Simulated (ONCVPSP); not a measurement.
# Tellurium: generating and testing an ONCV potential

Aim: build the potential from the settings below, then test how well it stands in for the atom: other configurations, scattering, ghost states and the plane-wave cutoff that it needs.

Method: ONCVPSP 4.0.1.1 (patched build), PBE, scalar-relativistic.

### 1 Settings

The settings as typed:

* element: tellurium (Te, Z = 52)
* type: optimised norm-conserving Vanderbilt (ONCV)
* frozen core: [Ar] 3d10
* valence charge: 24
* reference configuration: 4s2 4p6 4d10 5s2 5p4
* partial waves: 4s+5s: rc 1.32 bohr, ncon 4, nbas 7, qcut 6.5 1/bohr, 2 projectors; 4p+5p: rc 1.24 bohr, ncon 4, nbas 8, qcut 9.8 1/bohr, 2 projectors; 4d: rc 1.24 bohr, ncon 4, nbas 9, qcut 13.8 1/bohr, 1 projector
* local potential: polynomial inside 1.10 bohr (lpopt 5, dvloc0 0 Ha)
* core correction: polynomial model core, fcfact 0.7

The outer shells as boxes (Hund's rule for the drawing; the calculation is spin-unpolarised):

```
[Ar] core
3d [↑↓][↑↓][↑↓][↑↓][↑↓]
4s [↑↓]
4p [↑↓][↑↓][↑↓]
4d [↑↓][↑↓][↑↓][↑↓][↑↓]
5s [↑↓]
5p [↑↓][↑ ][↑ ]
```

An earlier all-electron run gives the scale for the radii.

All-electron outer shells of the reference configuration (PBE, scalar-relativistic, ld1.x):

```csv
shell,level (eV),outermost node (bohr),outermost maximum (bohr)
3p,-803.91,0.13,0.29
3d,-560.05,–,0.24
4s,-164.39,0.38,0.70
4p,-114.41,0.38,0.74
4d,-41.65,0.36,0.81
5s,-15.11,0.91,1.80
5p,-5.95,1.00,2.17
```

### 2 Generation

Te.dat

```
# ATOM AND REFERENCE CONFIGURATION
# atsym  z   nc   nv     iexc    psfile
  Te 52.00    6    5        4      upf
#
#   n    l    f
    1    0    2.00
    2    0    2.00
    2    1    6.00
    3    0    2.00
    3    1    6.00
    3    2   10.00
    4    0    2.00
    4    1    6.00
    4    2   10.00
    5    0    2.00
    5    1    4.00
#
# PSEUDOPOTENTIAL AND OPTIMIZATION
# lmax
    2
#
#   l,   rc,      ep,       ncon, nbas, qcut
    0    1.32    0.00    4    7    6.50
    1    1.24    0.00    4    8    9.80
    2    1.24    0.00    4    9   13.80
#
# LOCAL POTENTIAL
# lloc, lpopt,  rc(5),   dvloc0
    4    5    1.10    0.00
#
# VANDERBILT-KLEINMAN-BYLANDER PROJECTORs
# l, nproj, debl
    0    2    3.80
    1    2    1.50
    2    1    2.30
#
# MODEL CORE CHARGE
# icmod, fcfact, rcfact
    1    0.70    0.00
#
# LOG DERIVATIVE ANALYSIS
# epsh1, epsh2, depsh
   -8.00    5.00    0.04
#
# OUTPUT GRID
# rlmax, drl
    6.00    0.01
#
# TEST CONFIGURATIONS
# ncnf
    4
# nvcnf
#   n    l    f
    5
    4    0    2.00
    4    1    6.00
    4    2   10.00
    5    0    2.00
    5    1    3.00
#
    5
    4    0    2.00
    4    1    6.00
    4    2   10.00
    5    0    2.00
    5    1    2.00
#
    5
    4    0    2.00
    4    1    6.00
    4    2   10.00
    5    0    2.00
    5    1    1.00
#
    5
    4    0    2.00
    4    1    6.00
    4    2    9.00
    5    0    2.00
    5    1    4.00
#
```

On the command line:

```console
$ oncvpsp.x < Te.dat > Te.out
```

What the program wrote to Te.out (without the consistency checks and plot data):

```text
ONCVPSP  (Optimized Norm-Conservinng Vanderbilt PSeudopotential)
scalar-relativistic version 4.0.1.1, modified

#   n    l    f        energy (Ha)
    1    0    2.00    -1.1623554E+03
    2    0    2.00    -1.7824669E+02
    2    1    6.00    -1.6000618E+02
    3    0    2.00    -3.5471808E+01
    3    1    6.00    -2.9543182E+01
    3    2   10.00    -2.0581524E+01
    4    0    2.00    -6.0411404E+00
    4    1    6.00    -4.2044566E+00
    4    2   10.00    -1.5307180E+00
    5    0    2.00    -5.5523108E-01
    5    1    4.00    -2.1877984E-01

Reference configufation results
  iterations    25
  all-electron total energy (Ha)   -6.79448158D+03

Begin loop to  construct optimized pseudo wave functions
and semi-local pseudopoentials for all angular momenta

Calculating optimized projector #   1

 for l=   0

    Fraction of norm inside rc  0.971013
    Optimizing pswf for qcut=   6.49 a_B^-1,  ecut=  21.04 Ha
    Residual kinetic energy error=  1.68D-03 Ha

    Energy error per electron        Cutoff
         Ha          eV             Ha
         0.01000     0.27211        9.94
         0.00100     0.02721       33.28
         0.00010     0.00272       70.40
         0.00001     0.00027      100.68

Calculating optimized projector #   2

 for l=   0

    Fraction of norm inside rc  0.112573
    Optimizing pswf for qcut=   6.49 a_B^-1,  ecut=  21.04 Ha
    Residual kinetic energy error=  3.27D-03 Ha

    Energy error per electron        Cutoff
         Ha          eV             Ha
         0.01000     0.27211       10.40
         0.00100     0.02721       39.78
         0.00010     0.00272       88.20
         0.00001     0.00027      103.13

Calculating optimized projector #   1

 for l=   1

    Fraction of norm inside rc  0.918656
    Optimizing pswf for qcut=   9.81 a_B^-1,  ecut=  48.12 Ha
    Residual kinetic energy error=  1.17D-05 Ha

    Energy error per electron        Cutoff
         Ha          eV             Ha
         0.01000     0.27211       21.22
         0.00100     0.02721       25.67
         0.00010     0.00272       37.32
         0.00001     0.00027       49.95

Calculating optimized projector #   2

 for l=   1

    Fraction of norm inside rc  0.043189
    Optimizing pswf for qcut=   9.81 a_B^-1,  ecut=  48.12 Ha
    Residual kinetic energy error=  1.22D-05 Ha

    Energy error per electron        Cutoff
         Ha          eV             Ha
         0.01000     0.27211       17.22
         0.00100     0.02721       22.50
         0.00010     0.00272       36.84
         0.00001     0.00027       49.51

Calculating optimized projector #   1

 for l=   2

    Fraction of norm inside rc  0.789708
    Optimizing pswf for qcut=  13.81 a_B^-1,  ecut=  95.33 Ha
    Residual kinetic energy error=  1.25D-08 Ha

    Energy error per electron        Cutoff
         Ha          eV             Ha
         0.01000     0.27211       43.25
         0.00100     0.02721       55.18
         0.00010     0.00272       65.73
         0.00001     0.00027       74.73

Construct Vanderbilt / Kleinmman-Bylander projectors

B matrix Hermiticity error, ll=   0
   1   2    1.2657E-03

  Orthonormal projector coefficients  1.2968E+01  3.1513E+00

B matrix Hermiticity error, ll=   1
   1   2    6.5394E-04

  Orthonormal projector coefficients  7.8979E+00  1.2750E+00

Model core correction analysis
  based on d2Exc/dn_idn_j

d2excae - all-electron derivatives

   -3.650140D-02   -3.339952D-02   -2.593087D-02   -2.315565D-03
   -1.442700D-03
   -3.344553D-02   -3.158823D-02   -2.555453D-02   -2.013228D-03
   -1.183920D-03
   -2.616746D-02   -2.579857D-02   -2.285734D-02   -1.676658D-03
   -7.582543D-04
   -2.834559D-03   -2.748532D-03   -2.705748D-03   -5.985605D-04
   -1.616309D-04
   -1.664747D-03   -1.506248D-03   -1.238406D-03   -2.492123D-04
   -9.896519D-05

d2excps - pseudofunction derivatives with no core correction

   -5.360759D-02   -3.655424D-02   -2.626110D-02   -4.954064D-03
   -1.958301D-03
   -3.660167D-02   -3.458085D-02   -2.782639D-02   -2.420846D-03
   -1.480222D-03
   -2.649777D-02   -2.807049D-02   -2.478533D-02   -1.656930D-03
   -9.218442D-04
   -5.474946D-03   -3.156146D-03   -2.686525D-03   -9.447729D-04
   -2.067291D-04
   -2.180480D-03   -1.802530D-03   -1.402203D-03   -2.943399D-04
   -1.237452D-04

rms 2nd derivative error    3.746471E-03

Polynomial model core charge

d2excps - pseudofunction derivatives with core correction

   -3.007844D-02   -2.921329D-02   -2.352848D-02   -1.833931D-03
   -1.265923D-03
   -2.925910D-02   -3.089665D-02   -2.625567D-02   -1.513205D-03
   -1.126554D-03
   -2.376482D-02   -2.649961D-02   -2.413071D-02   -1.320801D-03
   -7.591513D-04
   -2.352625D-03   -2.248181D-03   -2.349971D-03   -5.287771D-04
   -1.232510D-04
   -1.487821D-03   -1.448718D-03   -1.239313D-03   -2.108256D-04
   -9.201140D-05

rms 2nd derivative error    1.920697E-03

Pseudoatom total energy -269.600249

Diagnostic tests using Vanderbilt-Kleinman-Bylander pseudopotentials
  1 or more projectors used as specified by nproj input data

   l    rcore       rmatch      e in        delta e   norm test  slope test

   0   1.3236481   1.3638369  -6.0411404   0.0000107   1.0003134   1.0002832
   0   1.3236481   1.3638369  -0.5552311   0.0000133   1.0000693   1.0000528

   1   1.2467883   1.2846435  -4.2044566   0.0000064   1.0002512   1.0002618
   1   1.2467883   1.2846435  -0.2187798   0.0000200   1.0001126   1.0000886

   2   1.2467883   1.2846435  -1.5307180  -0.0000186   0.9999924   1.0000222

 Testing for bound ghosts
   n   l    E NL Schr. Eq   E Basis Diag.   E Cutoff

   1   0       -6.041130       -6.041124    109.08
   2   0       -0.555218       -0.518542    109.08

   2   1       -4.204450       -4.204448    195.80
   3   1       -0.218760       -0.073077    195.80

   3   2       -1.530737       -1.530442    222.06

 Testing for highly-localized positive-energy ghosts
       l    <radius>/rc     E Basis Diag.   E Cutoff

Test configuration 0

   n   l     f        eae           eps        diff
   1   0  2.0000-1162.35542702
   2   0  2.0000 -178.24669001
   2   1  6.0000 -160.00617970
   3   0  2.0000  -35.47180848
   3   1  6.0000  -29.54318162
   3   2 10.0000  -20.58152409
   4   0  2.0000   -6.04114043   -6.04112973    1.07D-05
   4   1  6.0000   -4.20445660   -4.20445016    6.43D-06
   4   2 10.0000   -1.53071796   -1.53073654   -1.86D-05
   5   0  2.0000   -0.55523108   -0.55521781    1.33D-05
   5   1  4.0000   -0.21877984   -0.21875984    2.00D-05

    Total energies and differences
      AE_ref= -6.79448158D+03  AE_tst= -6.79448158D+03  dif=  0.00D+00
      PS_ref= -2.69600249D+02  PS_tst= -2.69600249D+02  dif= -5.68D-12
      PSP excitation error=  5.68D-12

Test configuration 1

   n   l     f        eae           eps        diff
   1   0  2.0000-1162.69189848
   2   0  2.0000 -178.58157394
   2   1  6.0000 -160.34125294
   3   0  2.0000  -35.80595409
   3   1  6.0000  -29.87734254
   3   2 10.0000  -20.91568308
   4   0  2.0000   -6.37386034   -6.37391696   -5.66D-05
   4   1  6.0000   -4.53702394   -4.53702431   -3.72D-07
   4   2 10.0000   -1.86233163   -1.86233253   -9.00D-07
   5   0  2.0000   -0.86152193   -0.86150117    2.08D-05
   5   1  3.0000   -0.50283714   -0.50280801    2.91D-05

    Total energies and differences
      AE_ref= -6.79448158D+03  AE_tst= -6.79412405D+03  dif=  3.58D-01
      PS_ref= -2.69600249D+02  PS_tst= -2.69242649D+02  dif=  3.58D-01
      PSP excitation error= -6.82D-05

Test configuration 2

   n   l     f        eae           eps        diff
   1   0  2.0000-1163.08063762
   2   0  2.0000 -178.96723614
   2   1  6.0000 -160.72726474
   3   0  2.0000  -36.19016583
   3   1  6.0000  -30.26158127
   3   2 10.0000  -21.29992836
   4   0  2.0000   -6.75512185   -6.75548859   -3.67D-04
   4   1  6.0000   -4.91791573   -4.91797253   -5.68D-05
   4   2 10.0000   -2.24124864   -2.24121073    3.79D-05
   5   0  2.0000   -1.20225398   -1.20224605    7.93D-06
   5   1  2.0000   -0.81967105   -0.81963435    3.67D-05

    Total energies and differences
      AE_ref= -6.79448158D+03  AE_tst= -6.79346532D+03  dif=  1.02D+00
      PS_ref= -2.69600249D+02  PS_tst= -2.68583777D+02  dif=  1.02D+00
      PSP excitation error= -2.08D-04

Test configuration 3

   n   l     f        eae           eps        diff
   1   0  2.0000-1163.51337061
   2   0  2.0000 -179.39520717
   2   1  6.0000 -161.15576470
   3   0  2.0000  -36.61586663
   3   1  6.0000  -30.68732196
   3   2 10.0000  -21.72568818
   4   0  2.0000   -7.17609758   -7.17707495   -9.77D-04
   4   1  6.0000   -5.33824560   -5.33842192   -1.76D-04
   4   2 10.0000   -2.65840698   -2.65830686    1.00D-04
   5   0  2.0000   -1.56894548   -1.56898447   -3.90D-05
   5   1  1.0000   -1.16154976   -1.16151113    3.86D-05

    Total energies and differences
      AE_ref= -6.79448158D+03  AE_tst= -6.79247682D+03  dif=  2.00D+00
      PS_ref= -2.69600249D+02  PS_tst= -2.67595060D+02  dif=  2.01D+00
      PSP excitation error= -4.30D-04

Test configuration 4

   n   l     f        eae           eps        diff
   1   0  2.0000-1163.02652479
   2   0  2.0000 -178.93553266
   2   1  6.0000 -160.69427585
   3   0  2.0000  -36.14303551
   3   1  6.0000  -30.21447507
   3   2 10.0000  -21.25617804
   4   0  2.0000   -6.65760785   -6.65797176   -3.64D-04
   4   1  6.0000   -4.80850360   -4.80772464    7.79D-04
   4   2  9.0000   -2.10328127   -2.10213101    1.15D-03
   5   0  2.0000   -0.94242609   -0.94221215    2.14D-04
   5   1  4.0000   -0.55669288   -0.55661800    7.49D-05

    Total energies and differences
      AE_ref= -6.79448158D+03  AE_tst= -6.79267154D+03  dif=  1.81D+00
      PS_ref= -2.69600249D+02  PS_tst= -2.67790170D+02  dif=  1.81D+00
      PSP excitation error= -4.37D-05
```

Run time: 4.4 s. Hardware: 1 thread of Neoverse-V1, shared host.

Partial waves on a coarse radial grid (AE all-electron, PS pseudo):

| r (bohr) | 4s AE | 4s PS |
| --- | --- | --- |
| 0.066 | 0.4526 | 0.1859 |
| 0.132 | 0.0795 | 0.3675 |
| 0.198 | -0.6154 | 0.5403 |
| 0.264 | -0.7407 | 0.6993 |
| 0.330 | -0.4006 | 0.8395 |
| 0.396 | 0.1181 | 0.9564 |
| 0.462 | 0.6124 | 1.0469 |
| 0.528 | 0.9876 | 1.1095 |
| 0.594 | 1.2232 | 1.1450 |
| 0.660 | 1.3324 | 1.1546 |
| 0.726 | 1.3434 | 1.1404 |
| 0.792 | 1.2869 | 1.1046 |
| 0.858 | 1.1888 | 1.0492 |
| 0.924 | 1.0691 | 0.9764 |
| 0.990 | 0.9420 | 0.8894 |
| 1.056 | 0.8170 | 0.7923 |
| 1.122 | 0.6997 | 0.6909 |
| 1.188 | 0.5932 | 0.5911 |
| 1.254 | 0.4987 | 0.4984 |
| 1.320 | 0.4165 | 0.4164 |
| 1.386 | 0.3459 | 0.3458 |
| 1.452 | 0.2858 | 0.2857 |
| 1.518 | 0.2352 | 0.2352 |
| 1.584 | 0.1930 | 0.1930 |
| 1.650 | 0.1578 | 0.1578 |
| 1.716 | 0.1288 | 0.1287 |

Densities times 4π (e/bohr³); a dash where the program caps the true core:

| r (bohr) | pseudo valence | true core | model core |
| --- | --- | --- | --- |
| 0.066 | 19.19 | – | 897.3 |
| 0.198 | 26.79 | – | 759.1 |
| 0.330 | 41.11 | 506.8 | 391.5 |
| 0.462 | 53.69 | 98.72 | 98.08 |
| 0.594 | 54.9 | 15.35 | 15.35 |
| 0.726 | 44.76 | 2.206 | 2.206 |
| 0.858 | 30.58 | 0.3089 | 0.3089 |
| 0.990 | 18.55 | 0.04357 | 0.04357 |
| 1.122 | 10.65 | 0.006257 | 0.006257 |
| 1.254 | 6.162 | 0.0009124 | 0.0009124 |
| 1.386 | 3.784 | 0.0001371 | 0.0001371 |
| 1.518 | 2.511 | 2.08e-05 | 2.08e-05 |
| 1.650 | 1.798 | 3.18e-06 | 3.18e-06 |

### 3 The configuration tests of the same run

Energies count from the reference configuration 4s2 4p6 4d10 5s2 5p4; the error is all-electron less pseudo.

| valence configuration | charge | ΔE all-electron (eV) | error AE − PS (meV) |
| --- | --- | --- | --- |
| 4s2 4p6 4d10 5s2 5p3 | +1 | 9.729 | -1.9 |
| 4s2 4p6 4d10 5s2 5p2 | +2 | 27.654 | -5.7 |
| 4s2 4p6 4d10 5s2 5p1 | +3 | 54.552 | -12 |
| 4s2 4p6 4d9 5s2 5p4 | +1 | 49.254 | -1.2 |

### 4 Logarithmic derivatives

Taken from the files of the generation run. The phase is arctan(r·R′/R) of the radial function R, unwrapped, with energies in Ha. A pole is an energy at which the radial function vanishes at the test radius. The pseudo phase is shifted by a multiple of π to meet the all-electron one at the reference energy. Levels narrower than the energy grid can be missing from the poles. The last column is the largest difference on the grid between −0.5 and +0.5 Ha.

```tsv
channel	radius (bohr)	reference (Ha)	poles AE	poles PS	window around the reference with phases within 0.05 rad (Ha)	largest difference near zero (rad)
s	1.34	-0.56	-5.57	-5.57	the whole range	0.001
p	1.26	-0.22	-3.17	-3.17	the whole range	0.000
d	1.26	-1.53	0.10	0.09	the whole range	0.000
```

Phases (rad) along the scan:

| E (Ha) | s AE | s PS | d AE | d PS |
| --- | --- | --- | --- | --- |
| -7.96 | 1.140 | 1.140 | 1.280 | 1.280 |
| -7.24 | 0.900 | 0.900 | 1.254 | 1.254 |
| -6.52 | -0.588 | -0.588 | 1.219 | 1.219 |
| -5.80 | -1.494 | -1.494 | 1.171 | 1.171 |
| -5.08 | -1.669 | -1.669 | 1.099 | 1.099 |
| -4.36 | -1.757 | -1.757 | 0.978 | 0.978 |
| -3.64 | -1.825 | -1.825 | 0.736 | 0.735 |
| -2.92 | -1.895 | -1.895 | 0.150 | 0.149 |
| -2.20 | -1.981 | -1.981 | -0.751 | -0.752 |
| -1.48 | -2.104 | -2.104 | -1.227 | -1.227 |
| -0.76 | -2.306 | -2.306 | -1.435 | -1.435 |
| -0.04 | -2.674 | -2.674 | -1.554 | -1.554 |
| 0.68 | -3.272 | -3.274 | -1.637 | -1.637 |
| 1.40 | -3.832 | -3.836 | -1.709 | -1.710 |
| 2.12 | -4.156 | -4.161 | -1.782 | -1.783 |
| 2.84 | -4.334 | -4.339 | -1.868 | -1.870 |
| 3.56 | -4.441 | -4.448 | -1.988 | -1.992 |
| 4.28 | -4.513 | -4.521 | -2.184 | -2.193 |
| 5.00 | -4.565 | -4.575 | -2.558 | -2.578 |

### 5 Plane-wave cutoff and ghosts

Read off the output, the cutoffs (Ha) at which the residual kinetic energy of the hardest occupied pseudo-wave falls to 1 and 0.1 mHa per electron: 55 Ha and 88 Ha.

The program's own ghost test: no bound ghost flagged; no localised positive-energy state flagged.

Cutoff (Ha) at which the first wave of each channel reaches a given error (Ha per electron):

| error | s | p | d |
| --- | --- | --- | --- |
| 1.0e-02 | 9.9 | 21.2 | 43.2 |
| 3.2e-03 | 17.3 | 23.5 | 49.4 |
| 1.0e-03 | 33.3 | 25.7 | 55.2 |
| 3.2e-04 | 61.9 | 27.8 | 60.7 |
| 1.0e-04 | 70.4 | 37.3 | 65.7 |
| 3.2e-05 | 77.2 | 43.3 | 70.4 |
| 1.0e-05 | 100.7 | 49.9 | 74.7 |

### 6 Results

```
                                                quantity                              value
  cutoffs for 1 and 0.1 mHa per electron, occupied waves                    55 Ha and 88 Ha
                                            bound ghosts                         none found
                                          GHOST(+) flags                 none at low energy
                            largest test error (AE − PS)  -12 meV, for 4s2 4p6 4d10 5s2 5p1
largest phase difference near zero energy, channels read                          0.001 rad
 rms error of d²Exc/dn², without and with the model core                  3.75 and 1.92 mHa
```

What this shows: By total energies transferability is good: the largest error is 12 meV on 54.6 eV, for 4s2 4p6 4d10 5s2 5p1. It counts as hard, with 55 Ha needed at the looser tolerance. At the looser tolerance the 4d wave is the slowest; 5s needs 40 Ha. The program's ghost test flags no bound state. Near zero energy the phases of the channels with partial waves agree within 0.001 rad.
